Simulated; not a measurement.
# Sn3GeO4: further runs on a relaxed guess, part 2 of 2

Aim: for this structure of Sn3GeO4, compute bands, density of states and charges, tighten the relaxation, test it by its phonons and get the carriers' masses.

DFT PBE, scalar-relativistic, plane waves, PAW. The steps go on from the part before.

### Step 4. Force constants and dispersion

File input.yaml:

```yaml
crystal:
  lattice:
    - [5.3820178187, 0.0, 0.0]
    - [0.0, 5.3820178187, 0.0]
    - [0.0, 0.0, 4.9760604348]
  atoms:
    - { symbol: Sn, position: [0.0, 0.0, 0.2428210025] }
    - { symbol: Sn, position: [0.0, 0.5, 0.767347384] }
    - { symbol: Sn, position: [0.5, 0.0, 0.767347384] }
    - { symbol: Ge, position: [0.5, 0.5, 0.201058492] }
    - { symbol: O, position: [0.7453629598, 0.2546370402, 0.0053564344] }
    - { symbol: O, position: [0.2546370402, 0.7453629598, 0.0053564344] }
    - { symbol: O, position: [0.7453629598, 0.7453629598, 0.0053564344] }
    - { symbol: O, position: [0.2546370402, 0.2546370402, 0.0053564344] }
basis:
  ecutwfc: 420
kpoints:
  mp_grid: { grid: [6, 6, 6] }
hamiltonian:
  xc: pbe
scf:
  occupations: { method: fixed }
output:
  eigenvalues: true
phonons:
  method: dfpt
  dielectric: true
  rigid_motions: translations
  eigenvectors: true
  qmesh: [1, 1, 2]
  temperatures: { t_max: 1000, t_step: 100 }
  qpath:
    path:
      - [[0.0, 0.0, 0.0], [0.0, 0.5, 0.0], [0.5, 0.5, 0.0], [0.0, 0.0, 0.0], [0.0, 0.0, 0.5], [0.0, 0.5, 0.5], [0.5, 0.5, 0.5], [0.0, 0.0, 0.5]]
      - [[0.0, 0.5, 0.0], [0.0, 0.5, 0.5]]
      - [[0.5, 0.5, 0.0], [0.5, 0.5, 0.5]]
    npoints: 8
```

The run is started by

```console
$ dft run input.yaml --threads 1 --pin off --max-ram 2560MiB --backend cpu --events-out ev --progress --plain --runs-dir out
```

Log:

```text
Warning: phonons: the dynamical matrix that this run interpolates holds no multipole term above the dipole-dipole one, and a site of this crystal is no centre of inversion, so its interpolated transverse optical and acoustic branches and sound speeds can stay off near Gamma, and the density of states and the thermodynamics with them. What a run solves at a wave vector of phonons.qpoints, Gamma apart, where the deck admits one, is free of this, and under fd what a larger phonons.supercell samples
Warning: RAYON_NUM_THREADS=1 ignored (pool sized by the plan → 1); use --threads N
Engine: dft, x86_64-unknown-linux-gnu
Pseudopotentials: kind: paw
Pseudopotential: Sn, paw, valence charge 14, recommended cutoff 420 eV (normal), Sn.paw
Pseudopotential: Ge, paw, valence charge 14, recommended cutoff 420 eV (normal), Ge.paw
Pseudopotential: O, paw, valence charge 6, recommended cutoff 420 eV (normal), O.paw
Functional definition: PBE
  parameter kappa = 0.804
  parameter beta = 0.06672455060314922
  exchange = pbe_x(kappa = kappa, mu = beta*pi^2/3)
  correlation = pbe_c(beta = beta)
Crystal: 8 atoms, lattice volume = 144.137 Å³
Basis set: ecut = 420 eV, 2785 PW (Γ), exchange–correlation on 72×72×72 points (8 copies of the dense FFT grid, shifted against one another)
Bands: 48, of which v1, the nominal top of the filled ones, is band 40 counted from 1 (39 counted from 0)
Symmetry: 8 space group operations
k-points: 112 of 216 (irreducible under 1 space group operation, time reversal used)
Non-local potential: Sn, projectors of the file, l = 0: 2, l = 1: 2, l = 2: 2, l = 3: 2
Non-local potential: Ge, projectors of the file, l = 0: 2, l = 1: 2, l = 2: 3, l = 3: 1
Non-local potential: O, projectors of the file, l = 0: 2, l = 1: 2, l = 2: 1
PAW form: soft (Blöchl's): semilocal exchange-correlation on the pseudo side does not see the compensation charge
PAW one-centre angular grid: Sn, 590 points (default); XC on 64 Gauss nodes
PAW one-centre angular grid: Ge, 590 points (default); XC on 64 Gauss nodes
PAW one-centre angular grid: O, 110 points (default); XC on 64 Gauss nodes
Initial density: superposition of atomic densities (neutral atoms: chi_scale 0, normalization atom), corrected by the library's trained network
Initial wavefunctions: pseudopotential atomic-orbital guess
Functional: x = pbe(κ = 0.804, μ = 0.2195149727645171), c = pbe(β = 0.06672455060314922)
SCF iter   1: F=—  HF=-24637.116717 eV  |F-HF|=—  |Δ(HF+E_count)|=         —  Δρ=1.59e-3  dr2=2.75e-3  ethr=1.77e-3  ⟨swp⟩=5.0  Hψ=19466  notcnv=0  defer=632
preconditioner: auto → Resta (q_TF=auto, 2.473 Å⁻¹)  ε∞=3.3  [insulator: Δε(μ)=0.735 eV  Ē_g=18.423 eV  n_scr=30 (ndim 8)  ℏωp=27.7 eV  f_vac=0.037  ε∞_Penn≈3.3]
SCF iter   2: F=—  HF=-24637.117432 eV  |F-HF|=—  |Δ(HF+E_count)|=   7.15e-4  Δρ=9.71e-4  dr2=1.09e-3  ethr=3.43e-6  ⟨swp⟩=2.2  Hψ=11006  notcnv=0  defer=671
SCF iter   3: F=—  HF=-24637.118376 eV  |F-HF|=—  |Δ(HF+E_count)|=   9.44e-4  Δρ=4.57e-4  dr2=2.05e-4  ethr=1.36e-6  ⟨swp⟩=2.0  Hψ=9721  notcnv=0  defer=670
SCF iter   4: F=—  HF=-24637.118215 eV  |F-HF|=—  |Δ(HF+E_count)|=   1.61e-4  Δρ=1.30e-4  dr2=1.51e-5  ethr=2.57e-7  ⟨swp⟩=2.0  Hψ=9495  notcnv=0  defer=542
SCF iter   5: F=—  HF=-24637.118216 eV  |F-HF|=—  |Δ(HF+E_count)|=   1.59e-6  Δρ=6.32e-5  dr2=6.79e-6  ethr=1.89e-8  ⟨swp⟩=2.0  Hψ=9495  notcnv=0  defer=374
SCF iter   6: F=—  HF=-24637.118221 eV  |F-HF|=—  |Δ(HF+E_count)|=   5.11e-6  Δρ=3.44e-5  dr2=1.45e-6  ethr=8.49e-9  ⟨swp⟩=2.0  Hψ=7117  notcnv=0  defer=362
SCF iter   7: F=—  HF=-24637.118222 eV  |F-HF|=—  |Δ(HF+E_count)|=   2.15e-7  Δρ=7.36e-6  dr2=8.60e-8  ethr=1.81e-9  ⟨swp⟩=2.8  Hψ=9267  notcnv=0  defer=362
SCF iter   8: F=—  HF=-24637.118222 eV  |F-HF|=—  |Δ(HF+E_count)|=   8.93e-8  Δρ=2.09e-6  dr2=7.05e-9  ethr=1.07e-10  ⟨swp⟩=2.0  Hψ=9495  notcnv=0  defer=362
SCF iter   9: F=—  HF=-24637.118222 eV  |F-HF|=—  |Δ(HF+E_count)|=   9.02e-9  Δρ=4.18e-7  dr2=3.26e-10  ethr=8.81e-12  ⟨swp⟩=3.0  Hψ=9497  notcnv=0  defer=362
SCF iter  10: F=-24637.118222 eV  HF=-24637.118222 eV  |F-HF|=2.55e-11  |Δ(HF+E_count)|=  5.53e-10  Δρ=1.07e-7  dr2=2.17e-11  ethr=1.00e-12  ⟨swp⟩=13.7  Hψ=33763  notcnv=0
SCF 1 converged in 10 iterations: F = -24637.118222 eV  dr2 = 2.17e-11
DFPT response loops at Γ: preconditioner auto → Resta (q_TF=auto, 2.473 Å⁻¹)  ε∞=9.0 (no band partly filled); β = 1.00, the filter's whole step (`scf.mixing.beta` (0.50) is not read by the response loops at its default; to damp them type it under 1.00, their step now; it binds the ground state too); Broyden in place of MSR1
the response loops of the zone centre start from zero, take more passes and end by a threshold: the memory limit or budget leaves too little room for the subspace of the ground state's own states beside the solves, or none could be made (phonons.method)
```

Wall time 52 min (1 thread of Intel Xeon at 2.50GHz (Skylake/Cascade Lake), shared host).

Time ran out before the run ended; nothing from it is used below.

### Step 5. Phonons at the zone centre

input.yaml, as its differences from that of step 4:

```diff
@@ -29,9 +29 @@
   eigenvectors: true
-  qmesh: [1, 1, 2]
-  temperatures: { t_max: 1000, t_step: 100 }
-  qpath:
-    path:
-      - [[0.0, 0.0, 0.0], [0.0, 0.5, 0.0], [0.5, 0.5, 0.0], [0.0, 0.0, 0.0], [0.0, 0.0, 0.5], [0.0, 0.5, 0.5], [0.5, 0.5, 0.5], [0.0, 0.0, 0.5]]
-      - [[0.0, 0.5, 0.0], [0.0, 0.5, 0.5]]
-      - [[0.5, 0.5, 0.0], [0.5, 0.5, 0.5]]
-    npoints: 8
```

The run is started by

```console
$ dft run input.yaml --threads 1 --pin off --max-ram 2560MiB --backend cpu --events-out ev --progress --plain --runs-dir out
```

Log:

```text
Warning: RAYON_NUM_THREADS=1 ignored (pool sized by the plan → 1); use --threads N
[... 10 set-up lines as earlier in the session ...]
Crystal: 8 atoms, lattice volume = 144.137 Å³
Basis set: ecut = 420 eV, 2785 PW (Γ), exchange–correlation on 72×72×72 points (8 copies of the dense FFT grid, shifted against one another)
Bands: 48, of which v1, the nominal top of the filled ones, is band 40 counted from 1 (39 counted from 0)
[... 1 set-up line as earlier in the session ...]
k-points: 112 of 216 (irreducible under 1 space group operation, time reversal used)
[... 10 set-up lines as earlier in the session ...]
SCF iter   1: F=—  HF=-24637.116717 eV  |F-HF|=—  |Δ(HF+E_count)|=         —  Δρ=1.59e-3  dr2=2.75e-3  ethr=1.77e-3  ⟨swp⟩=5.0  Hψ=19466  notcnv=0  defer=632
preconditioner: auto → Resta (q_TF=auto, 2.473 Å⁻¹)  ε∞=3.3  [insulator: Δε(μ)=0.735 eV  Ē_g=18.423 eV  n_scr=30 (ndim 8)  ℏωp=27.7 eV  f_vac=0.037  ε∞_Penn≈3.3]
SCF iter   2: F=—  HF=-24637.117432 eV  |F-HF|=—  |Δ(HF+E_count)|=   7.15e-4  Δρ=9.71e-4  dr2=1.09e-3  ethr=3.43e-6  ⟨swp⟩=2.2  Hψ=11006  notcnv=0  defer=671
SCF iter   3: F=—  HF=-24637.118376 eV  |F-HF|=—  |Δ(HF+E_count)|=   9.44e-4  Δρ=4.57e-4  dr2=2.05e-4  ethr=1.36e-6  ⟨swp⟩=2.0  Hψ=9721  notcnv=0  defer=670
SCF iter   4: F=—  HF=-24637.118215 eV  |F-HF|=—  |Δ(HF+E_count)|=   1.61e-4  Δρ=1.30e-4  dr2=1.51e-5  ethr=2.57e-7  ⟨swp⟩=2.0  Hψ=9495  notcnv=0  defer=542
SCF iter   5: F=—  HF=-24637.118216 eV  |F-HF|=—  |Δ(HF+E_count)|=   1.59e-6  Δρ=6.32e-5  dr2=6.79e-6  ethr=1.89e-8  ⟨swp⟩=2.0  Hψ=9495  notcnv=0  defer=374
SCF iter   6: F=—  HF=-24637.118221 eV  |F-HF|=—  |Δ(HF+E_count)|=   5.11e-6  Δρ=3.44e-5  dr2=1.45e-6  ethr=8.49e-9  ⟨swp⟩=2.0  Hψ=7117  notcnv=0  defer=362
SCF iter   7: F=—  HF=-24637.118222 eV  |F-HF|=—  |Δ(HF+E_count)|=   2.15e-7  Δρ=7.36e-6  dr2=8.60e-8  ethr=1.81e-9  ⟨swp⟩=2.8  Hψ=9267  notcnv=0  defer=362
SCF iter   8: F=—  HF=-24637.118222 eV  |F-HF|=—  |Δ(HF+E_count)|=   8.93e-8  Δρ=2.09e-6  dr2=7.05e-9  ethr=1.07e-10  ⟨swp⟩=2.0  Hψ=9495  notcnv=0  defer=362
SCF iter   9: F=—  HF=-24637.118222 eV  |F-HF|=—  |Δ(HF+E_count)|=   9.02e-9  Δρ=4.18e-7  dr2=3.26e-10  ethr=8.81e-12  ⟨swp⟩=3.0  Hψ=9497  notcnv=0  defer=362
SCF iter  10: F=-24637.118222 eV  HF=-24637.118222 eV  |F-HF|=2.55e-11  |Δ(HF+E_count)|=  5.53e-10  Δρ=1.07e-7  dr2=2.17e-11  ethr=1.00e-12  ⟨swp⟩=13.7  Hψ=33763  notcnv=0
SCF 1 converged in 10 iterations: F = -24637.118222 eV  dr2 = 2.17e-11
DFPT response loops at Γ: preconditioner auto → Resta (q_TF=auto, 2.473 Å⁻¹)  ε∞=9.0 (no band partly filled); β = 1.00, the filter's whole step (`scf.mixing.beta` (0.50) is not read by the response loops at its default; to damp them type it under 1.00, their step now; it binds the ground state too); Broyden in place of MSR1
the response loops of the zone centre start from zero, take more passes and end by a threshold: the memory limit or budget leaves too little room for the subspace of the ground state's own states beside the solves, or none could be made (phonons.method)
```

Wall time 17 min (1 thread of Intel Xeon at 2.50GHz (Skylake/Cascade Lake), shared host).

Time ran out before the run ended; nothing from it is used below.

### Step 6. Band edges anywhere in the zone

File input.yaml:

```yaml
crystal:
  lattice:
    - [5.3818903536, 0.0, 0.0]
    - [0.0, 5.3818903536, 0.0]
    - [0.0, 0.0, 4.967059904]
  atoms:
    - { symbol: Sn, position: [0.0, 0.0, 0.2432234915] }
    - { symbol: Sn, position: [0.0, 0.5, 0.7669393886] }
    - { symbol: Sn, position: [0.5, 0.0, 0.7669393886] }
    - { symbol: Ge, position: [0.5, 0.5, 0.2014175734] }
    - { symbol: O, position: [0.7453349546, 0.2546650454, 0.0053700395] }
    - { symbol: O, position: [0.2546650454, 0.7453349546, 0.0053700395] }
    - { symbol: O, position: [0.7453349546, 0.7453349546, 0.0053700395] }
    - { symbol: O, position: [0.2546650454, 0.2546650454, 0.0053700395] }
basis:
  ecutwfc: 420
kpoints:
  mp_grid: { grid: [6, 6, 6] }
  band_path: { path: [VBM, CBM], npoints: 2 }
hamiltonian:
  xc: pbe
scf:
  occupations: { method: gaussian, width: 0.02 }
output:
  forces: false
  stress: false
  eigenvalues: true
checkpoint:
  read: start.run
  write: ck
  compress: false
  write_wavefunctions: false
  write_every: 100000
```

The run is started by

```console
$ dft run input.yaml --threads 1 --pin off --max-ram 2560MiB --backend cpu --events-out ev --progress --plain --runs-dir out
```

Log, shortened:

```text
Warning: checkpoint.read: basis.xc_grid differs: saved 2, current 1 (points along each axis for each point of the dense box; where the key is left out runs that use forces, runs that use the stress, dielectric runs by a finite field, finite-displacement phonons, runs of [...]
Warning: RAYON_NUM_THREADS=1 ignored (pool sized by the plan → 1); use --threads N
[...]
[... 5 set-up lines as earlier in the session ...]
[...]
Crystal: 8 atoms, lattice volume = 143.870 Å³
Basis set: ecut = 420 eV, 2785 PW (Γ)
Bands: 48, of which v1, the nominal top of the filled ones, is band 40 counted from 1 (39 counted from 0)
[... 2 set-up lines as earlier in the session ...]
k-points: 40 of 216 (time reversal used)
[...]
SCF iter   1: F=—  HF=-24637.118325 eV  |F-HF|=—  |Δ(HF+E_count)|=         —  Δρ=3.01e-6  dr2=7.00e-9  ethr=1.22e-7  ⟨swp⟩=3.1  Hψ=12882  notcnv=0
[...]
SCF iter   2: F=-24637.118325 eV  HF=-24637.118325 eV  |F-HF|=4.11e-10  |Δ(HF+E_count)|=   1.04e-7  Δρ=2.16e-6  dr2=6.56e-9  ethr=8.75e-12  ⟨swp⟩=6.7  Hψ=7116  notcnv=0
[...]
NSCF: frozen V_eff on 40 k-points
NSCF: frozen V_eff on 40 k-points
NSCF: frozen V_eff on 40 k-points
NSCF: frozen V_eff on 6 k-points
NSCF: frozen V_eff on 16 k-points
NSCF: frozen V_eff on 8 k-points
NSCF: frozen V_eff on 16 k-points
NSCF: frozen V_eff on 8 k-points
NSCF: frozen V_eff on 16 k-points
NSCF: frozen V_eff on 11 k-points
NSCF: frozen V_eff on 3 k-points
NSCF: frozen V_eff on 3 k-points
SCF converged after 2 iterations
Free energy (F): -24637.118325 eV
[...]
E sigma→0 (E₀):  -24637.118325 eV
Fermi energy:    8.850384 eV
[...]
--- Band table (eV; the first three rows and the last of 40) ---
[...]
```

Run time: 1.7 min. Hardware: 1 thread of Intel Xeon at 2.50GHz (Skylake/Cascade Lake), shared host; peak memory 0.48 GiB.

start.run is the saved state of the run that this one goes on from.

### Step 7. Eigenvalues a small step from each edge

input.yaml, as its differences from that of step 6:

```diff
@@ -18,3 +18,2 @@
   mp_grid: { grid: [6, 6, 6] }
-  band_path: { path: [VBM, CBM], npoints: 2 }
 hamiltonian:
@@ -27,2 +26,35 @@
   eigenvalues: true
+  eigenstates:
+    kpoints:
+      - [0.0, 0.192708, 0.0]
+      - [0.017131089, 0.192708, 0.0]
+      - [-0.017131089, 0.192708, 0.0]
+      - [0.0, 0.209839089, 0.0]
+      - [0.0, 0.175576911, 0.0]
+      - [0.0, 0.192708, 0.015810643]
+      - [0.0, 0.192708, -0.015810643]
+      - [0.012113509, 0.204821509, 0.0]
+      - [-0.012113509, 0.180594491, 0.0]
+      - [0.012113509, 0.192708, 0.011179813]
+      - [-0.012113509, 0.192708, -0.011179813]
+      - [0.0, 0.204821509, 0.011179813]
+      - [0.0, 0.180594491, -0.011179813]
+      - [0.009890639, 0.202598639, 0.009128279]
+      - [-0.009890639, 0.182817361, -0.009128279]
+      - [0.0, 0.0, 0.0]
+      - [0.017131089, 0.0, 0.0]
+      - [-0.017131089, 0.0, 0.0]
+      - [0.0, 0.017131089, 0.0]
+      - [0.0, -0.017131089, 0.0]
+      - [0.0, 0.0, 0.015810643]
+      - [0.0, 0.0, -0.015810643]
+      - [0.012113509, 0.012113509, 0.0]
+      - [-0.012113509, -0.012113509, 0.0]
+      - [0.012113509, 0.0, 0.011179813]
+      - [-0.012113509, 0.0, -0.011179813]
+      - [0.0, 0.012113509, 0.011179813]
+      - [0.0, -0.012113509, -0.011179813]
+      - [0.009890639, 0.009890639, 0.009128279]
+      - [-0.009890639, -0.009890639, -0.009128279]
+    e_range: [-2.219815, 2.219815]
 checkpoint:
```

The run is started by

```console
$ dft run input.yaml --threads 1 --pin off --max-ram 2560MiB --backend cpu --events-out ev --progress --plain --runs-dir out
```

Log, shortened:

```text
Warning: checkpoint.read: basis.xc_grid differs: saved 2, current 1 (points along each axis for each point of the dense box; where the key is left out runs that use forces, runs that use the stress, dielectric runs by a finite field, finite-displacement phonons, runs of [...]
Warning: RAYON_NUM_THREADS=1 ignored (pool sized by the plan → 1); use --threads N
[...]
[... 5 set-up lines as earlier in the session ...]
[...]
Crystal: 8 atoms, lattice volume = 143.870 Å³
Basis set: ecut = 420 eV, 2785 PW (Γ)
Bands: 48, of which v1, the nominal top of the filled ones, is band 40 counted from 1 (39 counted from 0)
[... 2 set-up lines as earlier in the session ...]
k-points: 40 of 216 (time reversal used)
[...]
SCF iter   1: F=—  HF=-24637.118325 eV  |F-HF|=—  |Δ(HF+E_count)|=         —  Δρ=3.01e-6  dr2=7.00e-9  ethr=1.22e-7  ⟨swp⟩=3.1  Hψ=12882  notcnv=0
[...]
SCF iter   2: F=-24637.118325 eV  HF=-24637.118325 eV  |F-HF|=4.11e-10  |Δ(HF+E_count)|=   1.04e-7  Δρ=2.16e-6  dr2=6.56e-9  ethr=8.75e-12  ⟨swp⟩=6.7  Hψ=7116  notcnv=0
[...]
NSCF: frozen V_eff on 30 k-points
SCF converged after 2 iterations
Free energy (F): -24637.118325 eV
[...]
E sigma→0 (E₀):  -24637.118325 eV
Fermi energy:    8.850384 eV
[...]
--- Band table (eV; the first three rows and the last of 40) ---
[...]
```

It took 43 s on 1 thread of Intel Xeon at 2.50GHz (Skylake/Cascade Lake), shared host; peak memory 0.48 GiB.

The search puts the valence top at k = (0.000, 0.193, 0.000) and the conduction bottom at (0.000, 0.000, 0.000), 0.72 eV apart.

Effective masses from the curvature, by central differences over 0.02 1/Å, in electron masses along Cartesian directions (n/a: flat, of the wrong sign, or not an extremum):

```
 carrier  band     x     y     z  [110]  [101]  [011]  [111]
    hole    40  2.86  1.40  0.90   1.88   1.37   1.10   1.38
electron    41  0.44  0.44  0.45   0.32   0.45   0.45   0.35
electron    42  0.20  0.20  0.45   0.25   0.28   0.28   0.29
```

Spin-orbit coupling is left out. With atoms this heavy it can split or remix the bands at the edges, so these masses can change.

### Step 8. What came out

This closing draws on all 2 parts.

| quantity | value |
| --- | --- |
| gap | 0.72 eV, indirect on the path |
| Bader charges | Sn +1.27 to +1.28, Ge +1.20, O -1.26 to -1.25 e |
| gap over the zone | 0.72 eV, indirect |
| valence top, conduction bottom (fractional k) | (0.000, 0.193, 0.000), (0.000, 0.000, 0.000) |
| hole masses | 0.90 to 2.86 m0 along the directions sampled |
| electron masses | 0.20 to 0.45 m0 along the directions sampled |

It has a gap of 0.72 eV, with the valence top between Γ and X and the conduction bottom at Γ on the path. Of the projected weight, the top eV of the valence band is O 2p (43 %) and Sn 5s (28 %), and the lowest eV of the conduction band Sn 5p (63 %) and Ge 4p (13 %). By Bader's charges (1.3 e at most) the bonding is polar. The curvatures give 0.20 to 0.45 m0 for electrons and 0.90 to 2.86 m0 for holes. These cover the sampled directions only.
